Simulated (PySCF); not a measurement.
# C₄N₄Ni: ligand-field states, part 2 of 3

PySCF 2.14.0. Atoms count from 0.

## (5) Ligand-field states: state-averaged CASSCF (angle to the S4 axis at 60°)

What the job is given:

```
{"job": {"kind": "lf", "basis": {"metal": "x2c-TZVPall", "ligand": "x2c-SVPall"}, "nevpt": true, "reuse": true}, "charge": 0, "metal": "Ni", "open_shell": "d6"}
Ni     0.000000     0.000000     0.000000
C      1.077775     1.077775     0.880000
N      1.791189     1.791189     1.462500
C     -1.077775    -1.077775     0.880000
N     -1.791189    -1.791189     1.462500
C     -1.077775     1.077775    -0.880000
N     -1.791189     1.791189    -1.462500
C      1.077775    -1.077775    -0.880000
N      1.791189    -1.791189    -1.462500
```

Level: state-averaged CASSCF of the metal d shell, SC-NEVPT2 on the averaged canonical orbitals, state-interaction spin-orbit coupling.

The log of the run:

```text
basis functions 160, electrons 80, active (6e, 5o)
start from the orbitals of the previous structure
stage 1: DIIS on the effective Fock matrix, level shift 0.30
cycle   1  E = -1874.9268057082  dE = -1.875e+03  max|g| = 4.683e+00
cycle   2  E = -1885.6820964933  dE = -1.076e+01  max|g| = 8.210e-01
cycle   3  E = -1887.0431969980  dE = -1.361e+00  max|g| = 3.173e-01
cycle   4  E = -1886.7743627058  dE =  2.688e-01  max|g| = 2.838e-01
cycle   5  E = -1886.6034575855  dE =  1.709e-01  max|g| = 5.158e-01
cycle   6  E = -1886.8273242247  dE = -2.239e-01  max|g| = 5.600e-01
cycle   7  E = -1886.4408001566  dE =  3.865e-01  max|g| = 8.943e-01
cycle   8  E = -1886.6926303777  dE = -2.518e-01  max|g| = 7.451e-01
cycle   9  E = -1886.0184039938  dE =  6.742e-01  max|g| = 1.076e+00
cycle  10  E = -1885.8173562398  dE =  2.010e-01  max|g| = 1.143e+00
cycle  11  E = -1885.3495780748  dE =  4.678e-01  max|g| = 1.312e+00
cycle  12  E = -1885.7399869846  dE = -3.904e-01  max|g| = 1.176e+00
cycle  13  E = -1885.5564186605  dE =  1.836e-01  max|g| = 1.137e+00
cycle  14  E = -1886.3000912947  dE = -7.437e-01  max|g| = 7.978e-01
cycle  15  E = -1886.6557008033  dE = -3.556e-01  max|g| = 6.321e-01
stage 2: quasi-Newton rotations from the point of smallest gradient
cycle  17  E = -1886.9351594992  dE = -1.608e-01  max|g| = 2.837e-01
cycle  18  E = -1887.1783276126  dE = -2.432e-01  max|g| = 1.547e-01
cycle  20  E = -1887.3672810218  dE = -1.890e-01  max|g| = 2.197e-01
cycle  21  E = -1887.4565705569  dE = -8.929e-02  max|g| = 2.922e-01
cycle  23  E = -1887.4569840059  dE = -4.134e-04  max|g| = 4.418e-01
cycle  24  E = -1887.6086236145  dE = -1.516e-01  max|g| = 1.351e-01
cycle  25  E = -1887.6214429822  dE = -1.282e-02  max|g| = 5.309e-02
cycle  28  E = -1887.6237711210  dE = -2.328e-03  max|g| = 2.046e-02
cycle  29  E = -1887.6261341777  dE = -2.363e-03  max|g| = 2.430e-02
cycle  30  E = -1887.6268091396  dE = -6.750e-04  max|g| = 1.249e-02
cycle  31  E = -1887.6270324988  dE = -2.234e-04  max|g| = 1.350e-03
cycle  32  E = -1887.6270419367  dE = -9.438e-06  max|g| = 6.227e-04
cycle  33  E = -1887.6270451121  dE = -3.175e-06  max|g| = 4.758e-04
cycle  34  E = -1887.6270456208  dE = -5.088e-07  max|g| = 1.934e-04
cycle  35  E = -1887.6270457553  dE = -1.344e-07  max|g| = 6.472e-05
cycle  36  E = -1887.6270457836  dE = -2.835e-08  max|g| = 4.184e-05
cycle  37  E = -1887.6270457990  dE = -1.537e-08  max|g| = 2.240e-05
cycle  38  E = -1887.6270458031  dE = -4.072e-09  max|g| = 1.232e-05
cycle  39  E = -1887.6270458040  dE = -9.536e-10  max|g| = 5.079e-06
converged average energy = -1887.6270458040

 mult deg   label        CASSCF/cm-1   NEVPT2/cm-1
   3   1   3A2                 0.0           0.0
   1   1   1B1              4809.5        5014.6
   1   1   1B2              8667.9        6586.8
   1   1   1A1              9259.6       11835.5
   3   2   3E               6613.5       14426.0
   1   2   1E              13995.0       22237.8
   5   1   5A1             -1824.0       29697.0
   3   2   3E               3589.4       30349.8
   5   1   5B1             -1301.2       32236.0
   3   2   3E              11630.1       33808.7
   1   1   1A1             20482.9       34691.8
   1   2   1E              10847.8       37614.7
   3   1   3B2             11663.8       38297.2
   1   2   1E              22317.8       38475.5
   3   1   3A2             10897.3       38948.0
   3   1   3A1             17461.2       40790.2
   3   1   3A1             12442.2       40803.6
   1   1   1B2             16778.8       42725.5
   3   1   3B1             18977.2       43797.1
   3   1   3B1             12220.5       44079.4
   3   1   3A1             20347.7       44484.0
   1   1   1B1             21017.5       45963.0
   1   1   1A2             20112.6       46078.9
   3   1   3B1             14373.8       46754.4
   1   1   1A1             36571.1       46769.3
   3   1   3A2             23664.6       47754.8
   3   1   3B1             22560.9       47883.6
   3   1   3B2             23672.9       48139.0
   1   1   1B1             24460.6       48344.0
   1   1   1A1            103373.3       48507.5
   3   2   3E              22412.5       48798.2
   5   2   5E               9331.7       50348.7
   1   1   1A1             27776.9       52534.0
   1   2   1E              30203.9       53062.3
   1   1   1A2             30992.2       53431.0
   1   1   1A1             25044.4       54292.8
   1   1   1B2             34466.5       54385.9
   5   1   5B2             19102.2       58002.2
   3   2   3E              26533.3       59104.8
   3   2   3E              23961.0       59772.6
   3   2   3E              29811.3       62155.7
   3   2   3E              37092.4       62414.5
   1   1   1B1             32075.6       62860.1
   1   2   1E              38223.9       63080.7
   3   1   3A1             33145.9       65429.5
   1   2   1E              30752.1       65491.0
   3   2   3E              32301.9       66979.3
   3   1   3B2             34295.7       68752.7
   3   1   3B1             47828.8       68871.2
   3   1   3A2             36205.8       69496.6
   3   1   3A2             41857.7       71080.6
   1   2   1E              44982.6       71141.0
   1   2   1E              45468.2       71250.9
   1   1   1B2             40532.5       73261.2
   1   1   1A1             41884.0       74427.0
   3   1   3B2             41233.3       74680.8
   1   1   1B1             43437.8       74731.0
   1   1   1A1             50884.9       75355.2
   3   2   3E              48150.1       76521.7
   3   1   3A2             51715.2       76603.4

spin-orbit levels / cm-1
      0.00  x1  3A2 1.00
      8.32  x2  3A2 1.00
   5011.87  x1  1B1 1.00
   6589.99  x1  1B2 1.00
  11801.68  x1  1A1 0.98
  14387.91  x1  3E 1.00
  14392.79  x1  3E 1.00
  14426.79  x2  3E 1.00
  14477.37  x1  3E 1.00
  14520.17  x1  3E 0.98
  22247.16  x2  1E 1.00
  29705.70  x1  5A1 0.97
  29705.86  x1  5A1 0.97
  29711.58  x2  5A1 0.99
  29713.43  x1  5A1 0.99
  30312.83  x1  3E 0.97
  30318.80  x1  3E 0.97
  30367.83  x2  3E 0.99
  30419.56  x1  3E 0.99
  30432.25  x1  3E 1.00
  32244.33  x1  5B1 0.98
  32244.43  x1  5B1 0.98
  32247.88  x2  5B1 0.99
  32248.95  x1  5B1 0.99
  33698.68  x1  3E 1.00
  33708.49  x1  3E 0.99
  33828.18  x2  3E 0.99
  33943.33  x1  3E 0.96
  33965.27  x1  3E 0.98
  34727.93  x1  1A1 0.97
```

Run time: 15 s. Hardware: 1 thread of Intel Xeon Platinum 8559C, shared host; peak memory 0.38 GiB.

Warnings kept with the result: an active orbital is not mainly the metal shell.

An active orbital is only 48 % metal, under the run's own bar for a metal shell, so levels, ζ, ground spin and magnetism of this run may not be those of the metal's shell and are not read here.

## (6) Ligand-field states: state-averaged CASSCF (angle to the S4 axis at 65°)

What the job is given:

```
{"job": {"kind": "lf", "basis": {"metal": "x2c-TZVPall", "ligand": "x2c-SVPall"}, "nevpt": true, "reuse": true}, "charge": 0, "metal": "Ni", "open_shell": "d6"}
Ni     0.000000     0.000000     0.000000
C      1.127907     1.127907     0.743808
N      1.874505     1.874505     1.236158
C     -1.127907    -1.127907     0.743808
N     -1.874505    -1.874505     1.236158
C     -1.127907     1.127907    -0.743808
N     -1.874505     1.874505    -1.236158
C      1.127907    -1.127907    -0.743808
N      1.874505    -1.874505    -1.236158
```

With the program's defaults for keys left out, this is: state-averaged CASSCF of the metal d shell, SC-NEVPT2 on the averaged canonical orbitals, state-interaction spin-orbit coupling.

The log of the run:

```text
basis functions 160, electrons 80, active (6e, 5o)
start from the orbitals of the previous structure
stage 1: DIIS on the effective Fock matrix, level shift 0.30
cycle   1  E = -1881.2631060259  dE = -1.881e+03  max|g| = 3.173e+00
cycle   2  E = -1886.0413443271  dE = -4.778e+00  max|g| = 7.431e-01
cycle   3  E = -1886.1783761830  dE = -1.370e-01  max|g| = 1.365e+00
cycle   4  E = -1886.9638836367  dE = -7.855e-01  max|g| = 2.410e-01
cycle   5  E = -1887.2382676426  dE = -2.744e-01  max|g| = 2.491e-01
cycle   6  E = -1887.1557592153  dE =  8.251e-02  max|g| = 2.918e-01
cycle   7  E = -1887.4103355119  dE = -2.546e-01  max|g| = 2.557e-01
cycle   8  E = -1887.4939429385  dE = -8.361e-02  max|g| = 1.924e-01
cycle   9  E = -1887.5714246536  dE = -7.748e-02  max|g| = 6.927e-02
cycle  10  E = -1887.5929379702  dE = -2.151e-02  max|g| = 7.293e-02
cycle  11  E = -1887.5912247027  dE =  1.713e-03  max|g| = 1.092e-01
cycle  12  E = -1887.5736418849  dE =  1.758e-02  max|g| = 1.428e-01
cycle  13  E = -1887.5569114883  dE =  1.673e-02  max|g| = 1.546e-01
cycle  14  E = -1887.5198415479  dE =  3.707e-02  max|g| = 1.052e-01
cycle  15  E = -1887.4937793520  dE =  2.606e-02  max|g| = 1.091e-01
stage 2: quasi-Newton rotations from the point of smallest gradient
cycle  17  E = -1887.5931706542  dE = -2.175e-02  max|g| = 1.184e-01
cycle  18  E = -1887.6008090308  dE = -7.638e-03  max|g| = 7.485e-02
cycle  19  E = -1887.6106886458  dE = -9.880e-03  max|g| = 3.266e-02
cycle  20  E = -1887.6116566200  dE = -9.680e-04  max|g| = 2.064e-02
cycle  21  E = -1887.6125783322  dE = -9.217e-04  max|g| = 5.249e-03
cycle  22  E = -1887.6127069407  dE = -1.286e-04  max|g| = 3.887e-03
cycle  23  E = -1887.6127654349  dE = -5.849e-05  max|g| = 2.228e-03
cycle  24  E = -1887.6127818914  dE = -1.646e-05  max|g| = 7.720e-04
cycle  25  E = -1887.6127865700  dE = -4.679e-06  max|g| = 4.018e-04
cycle  26  E = -1887.6127873536  dE = -7.836e-07  max|g| = 1.702e-04
cycle  27  E = -1887.6127874292  dE = -7.558e-08  max|g| = 4.430e-05
cycle  28  E = -1887.6127874360  dE = -6.872e-09  max|g| = 2.304e-05
cycle  29  E = -1887.6127874377  dE = -1.615e-09  max|g| = 1.049e-05
cycle  30  E = -1887.6127874379  dE = -2.474e-10  max|g| = 3.099e-06
converged average energy = -1887.6127874379

 mult deg   label        CASSCF/cm-1   NEVPT2/cm-1
   3   1   3A2                 0.0           0.0
   1   1   1B1              4901.2        5530.1
   1   1   1B2              8591.5        6931.4
   1   1   1A1              9973.4       14122.1
   3   2   3E              15640.0       22635.1
   1   2   1E              27407.6       30475.0
   3   2   3E               -969.5       32466.9
   3   2   3E               7101.4       34715.2
   1   1   1A1            110416.7       36417.4
   1   2   1E              14212.5       37181.2
   5   1   5A1              2415.5       37330.7
   1   2   1E               6398.3       40067.8
   5   1   5B1              2695.2       42973.2
   3   1   3B2             15812.0       46478.1
   3   1   3A1             16533.4       48403.3
   3   1   3A2             14880.0       49220.4
   3   1   3A1             21244.1       50374.1
   1   1   1B2             20805.2       50584.7
   3   1   3B1              6308.1       50844.3
   3   1   3B1             23044.1       51315.1
   3   1   3A1             24483.1       52314.2
   1   1   1A1             27801.3       52680.5
   1   1   1B1             26100.9       52896.4
   3   1   3B1             17276.6       53692.6
   1   1   1A2             24112.4       55486.6
   3   1   3B1             25546.1       55496.5
   3   1   3A2             28114.4       56207.6
   5   2   5E               9790.5       58118.1
   3   1   3B2             27248.7       58368.3
   1   1   1A1             32358.8       59884.1
   1   1   1B1             19866.6       60802.8
   1   1   1B1             31983.7       61588.1
   1   1   1A1             41952.9       62446.1
   1   1   1A1             17713.9       62483.8
   1   1   1A2             34816.0       62484.2
   1   1   1B2             38081.7       64819.8
   1   1   1A1             47605.4       65162.7
   3   2   3E              36873.1       65823.8
   3   2   3E              26551.2       67789.7
   3   2   3E              24845.3       68754.9
   3   2   3E              30819.5       71403.1
   1   2   1E              38079.3       71654.9
   5   1   5B2             29223.5       73209.3
   1   2   1E              31269.4       73425.9
   3   2   3E              32823.4       75089.9
   3   2   3E              46133.4       75693.3
   1   2   1E              48336.8       77780.2
   1   2   1E              42849.6       78387.2
   3   1   3A1             43216.2       80338.4
   1   2   1E              52620.5       81788.5
   3   1   3B2             43065.1       82382.8
   3   1   3B1             56271.0       82539.7
   3   1   3A2             45940.9       83528.1
   3   1   3A2             48177.7       83826.9
   3   2   3E              49899.6       83894.5
   3   1   3A2             54598.4       85131.3
   1   1   1A2             55183.3       86161.0
   3   1   3B2             49177.3       86459.3
   1   1   1B2             50042.4       87245.5
   1   1   1A1             54618.9       87257.7

spin-orbit levels / cm-1
      0.00  x1  3A2 1.00
      8.46  x2  3A2 1.00
   5533.13  x1  1B1 1.00
   6933.67  x1  1B2 1.00
  14135.31  x1  1A1 1.00
  22532.55  x1  3E 1.00
  22540.28  x1  3E 1.00
  22635.47  x2  3E 1.00
  22739.35  x1  3E 1.00
  22741.17  x1  3E 1.00
  30477.27  x2  1E 1.00
  32383.04  x1  3E 1.00
  32386.76  x1  3E 1.00
  32480.01  x2  3E 1.00
  32566.92  x1  3E 0.99
  32576.11  x1  3E 1.00
  34699.65  x1  3E 0.99
  34711.98  x2  3E 0.99
  34715.36  x1  3E 1.00
  34739.78  x1  3E 0.99
  34750.78  x1  3E 0.99
  36422.38  x1  1A1 1.00
  37195.02  x2  1E 0.99
  37352.69  x1  5A1 1.00
  37357.34  x2  5A1 0.99
  37369.37  x1  5A1 0.99
  37369.45  x1  5A1 0.99
  40084.37  x2  1E 1.00
  42991.48  x1  5B1 1.00
  42994.31  x2  5B1 1.00
```

It took 13 s on 1 thread of Intel Xeon Platinum 8559C, shared host; peak memory 0.38 GiB.

Warnings kept with the result: an active orbital is not mainly the metal shell.

An active orbital is only 47 % metal, under the run's own bar for a metal shell, so levels, ζ, ground spin and magnetism of this run may not be those of the metal's shell and are not read here.

## (7) Ligand-field states: state-averaged CASSCF (angle to the S4 axis at 72°)

What the job is given:

```
{"job": {"kind": "lf", "basis": {"metal": "x2c-TZVPall", "ligand": "x2c-SVPall"}, "nevpt": true, "reuse": true}, "charge": 0, "metal": "Ni", "open_shell": "d6"}
Ni     0.000000     0.000000     0.000000
C      1.183597     1.183597     0.543870
N      1.967058     1.967058     0.903875
C     -1.183597    -1.183597     0.543870
N     -1.967058    -1.967058     0.903875
C     -1.183597     1.183597    -0.543870
N     -1.967058     1.967058    -0.903875
C      1.183597    -1.183597    -0.543870
N      1.967058    -1.967058    -0.903875
```

Method: state-averaged CASSCF of the metal d shell, SC-NEVPT2 on the averaged canonical orbitals, state-interaction spin-orbit coupling.

The log of the run:

```text
basis functions 160, electrons 80, active (6e, 5o)
start from the orbitals of the previous structure
stage 1: DIIS on the effective Fock matrix, level shift 0.30
cycle   1  E = -1878.9072955465  dE = -1.879e+03  max|g| = 2.860e+00
cycle   2  E = -1885.8255245943  dE = -6.918e+00  max|g| = 8.170e-01
cycle   3  E = -1886.5840420024  dE = -7.585e-01  max|g| = 1.083e+00
cycle   4  E = -1886.8434040192  dE = -2.594e-01  max|g| = 2.157e-01
cycle   5  E = -1886.6618615740  dE =  1.815e-01  max|g| = 6.051e-01
cycle   6  E = -1886.0432405656  dE =  6.186e-01  max|g| = 1.071e+00
cycle   7  E = -1885.8638518790  dE =  1.794e-01  max|g| = 1.192e+00
cycle   8  E = -1885.9475232111  dE = -8.367e-02  max|g| = 1.093e+00
cycle   9  E = -1885.9962830997  dE = -4.876e-02  max|g| = 1.032e+00
cycle  10  E = -1886.0867898232  dE = -9.051e-02  max|g| = 9.428e-01
cycle  11  E = -1886.4586977638  dE = -3.719e-01  max|g| = 8.228e-01
cycle  12  E = -1886.8062690635  dE = -3.476e-01  max|g| = 6.148e-01
cycle  13  E = -1887.0314153470  dE = -2.251e-01  max|g| = 4.773e-01
cycle  14  E = -1887.2754265637  dE = -2.440e-01  max|g| = 2.990e-01
cycle  15  E = -1887.4445112200  dE = -1.691e-01  max|g| = 1.482e-01
stage 2: quasi-Newton rotations from the point of smallest gradient
cycle  17  E = -1887.4491893674  dE = -4.678e-03  max|g| = 3.590e-01
cycle  18  E = -1887.5497001876  dE = -1.005e-01  max|g| = 6.691e-02
cycle  19  E = -1887.5675635540  dE = -1.786e-02  max|g| = 4.975e-02
cycle  20  E = -1887.5759645519  dE = -8.401e-03  max|g| = 4.180e-02
cycle  23  E = -1887.5783525135  dE = -2.388e-03  max|g| = 1.963e-02
cycle  24  E = -1887.5793676441  dE = -1.015e-03  max|g| = 4.625e-03
cycle  25  E = -1887.5795289121  dE = -1.613e-04  max|g| = 2.483e-03
cycle  26  E = -1887.5795669709  dE = -3.806e-05  max|g| = 1.725e-03
cycle  27  E = -1887.5795759237  dE = -8.953e-06  max|g| = 1.574e-03
cycle  28  E = -1887.5795793618  dE = -3.438e-06  max|g| = 4.026e-04
cycle  29  E = -1887.5795800087  dE = -6.469e-07  max|g| = 2.115e-04
cycle  30  E = -1887.5795801816  dE = -1.728e-07  max|g| = 1.262e-04
cycle  31  E = -1887.5795802347  dE = -5.313e-08  max|g| = 5.793e-05
cycle  32  E = -1887.5795802509  dE = -1.620e-08  max|g| = 4.443e-05
cycle  33  E = -1887.5795802579  dE = -7.029e-09  max|g| = 3.574e-05
cycle  34  E = -1887.5795802606  dE = -2.692e-09  max|g| = 1.380e-05
cycle  35  E = -1887.5795802613  dE = -6.876e-10  max|g| = 4.774e-06
converged average energy = -1887.5795802613

 mult deg   label        CASSCF/cm-1   NEVPT2/cm-1
   3   1   3A2                 0.0           0.0
   1   1   1B2              8229.1        7221.5
   1   1   1A1            121874.7       11902.4
   1   1   1B1              4277.3       14604.4
   1   1   1A1              9693.0       22487.1
   3   2   3E                975.1       37103.2
   3   2   3E              -8883.7       37133.6
   1   2   1E              37706.8       39698.9
   1   2   1E               8982.4       42239.4
   1   2   1E              -1494.4       45076.4
   5   1   5A1              8553.4       49122.2
   3   1   3B1             -6167.2       53336.1
   3   2   3E              27083.9       54255.9
   1   1   1B1              9592.7       57322.5
   5   1   5B1              7790.8       58997.1
   3   1   3B2             21275.7       59406.3
   3   1   3A1             22274.7       60572.7
   1   1   1B2             26384.9       62678.4
   3   2   3E              26443.8       62767.0
   1   1   1A1              5867.6       63196.0
   3   1   3A1             29894.1       63461.5
   3   1   3B1             28372.7       63541.0
   3   1   3A2             19792.6       64466.6
   3   1   3A1             25927.3       65239.0
   1   1   1B1             30952.7       65369.3
   1   1   1A1             26948.3       68253.8
   3   1   3B1             22455.9       69132.0
   3   1   3A2             33403.6       69301.2
   1   1   1A2             29200.0       69782.9
   3   1   3B1             29951.0       70146.1
   5   2   5E               9713.4       70790.4
   1   1   1A1             43535.4       72226.9
   1   1   1B1             35579.2       73116.3
   3   1   3B2             30953.7       73396.9
   1   1   1A1             36011.5       73623.2
   1   1   1A2             39539.7       76449.3
   1   1   1B2             41747.2       80239.4
   3   2   3E              24818.4       80944.1
   1   2   1E              31241.1       85738.7
   3   2   3E              32275.3       86261.2
   1   1   1A1             65290.1       86687.6
   3   2   3E              54637.5       86733.4
   3   2   3E              33985.8       87522.3
   1   2   1E              41800.5       87959.8
   3   1   3B2             46584.4       90826.5
   1   2   1E              44560.0       92671.2
   3   1   3A2             49742.8       93860.2
   3   2   3E              50643.6       95190.0
   1   1   1A2             54805.9       95451.9
   5   1   5B2             42825.0       96595.1
   1   1   1B2             56719.4       97267.3
   1   2   1E              58597.0       97797.3
   1   1   1A1             68544.3       97809.2
   1   2   1E              64503.4       98454.3
   3   2   3E              62861.1       99519.3
   1   2   1E             100650.5      100503.7
   1   1   1A1            102654.3      101667.2
   3   1   3A1             56681.4      102665.9
   1   2   1E              74401.7      102887.1
   3   1   3B1             68225.5      103155.3

spin-orbit levels / cm-1
      0.00  x1  3A2 1.00
      4.64  x2  3A2 1.00
   7221.66  x1  1B2 1.00
  11911.55  x1  1A1 1.00
  14585.89  x1  1B1 1.00
  22473.93  x1  1A1 1.00
  36969.00  x1  3E 0.76 3E 0.24
  36987.27  x1  3E 0.80 3E 0.20
  36999.58  x1  3E 0.84 3E 0.16
  37006.23  x1  3E 0.82 3E 0.18
  37103.46  x1  3E 0.97
  37103.50  x1  3E 0.97
  37141.40  x1  3E 0.97
  37141.44  x1  3E 0.97
  37224.70  x1  3E 0.76 3E 0.24
  37247.40  x1  3E 0.80 3E 0.20
  37317.47  x1  3E 0.82 3E 0.18
  37332.78  x1  3E 0.84 3E 0.16
  39702.01  x1  1E 1.00
  39702.06  x1  1E 1.00
  42244.95  x1  1E 1.00
  42244.99  x1  1E 1.00
  45074.97  x1  1E 1.00
  45075.02  x1  1E 1.00
  49127.98  x1  5A1 1.00
  49128.01  x1  5A1 1.00
  49128.19  x2  5A1 1.00
  49128.26  x1  5A1 1.00
  53383.00  x1  3B1 1.00
  53391.50  x2  3B1 1.00
```

It took 14 s on 1 thread of Intel Xeon Platinum 8559C, shared host; peak memory 0.38 GiB.

Warnings kept with the result: an active orbital is not mainly the metal shell.

An active orbital is only 48 % metal, under the run's own bar for a metal shell, so levels, ζ, ground spin and magnetism of this run may not be those of the metal's shell and are not read here.

(Part 2 of 3 ends here.)
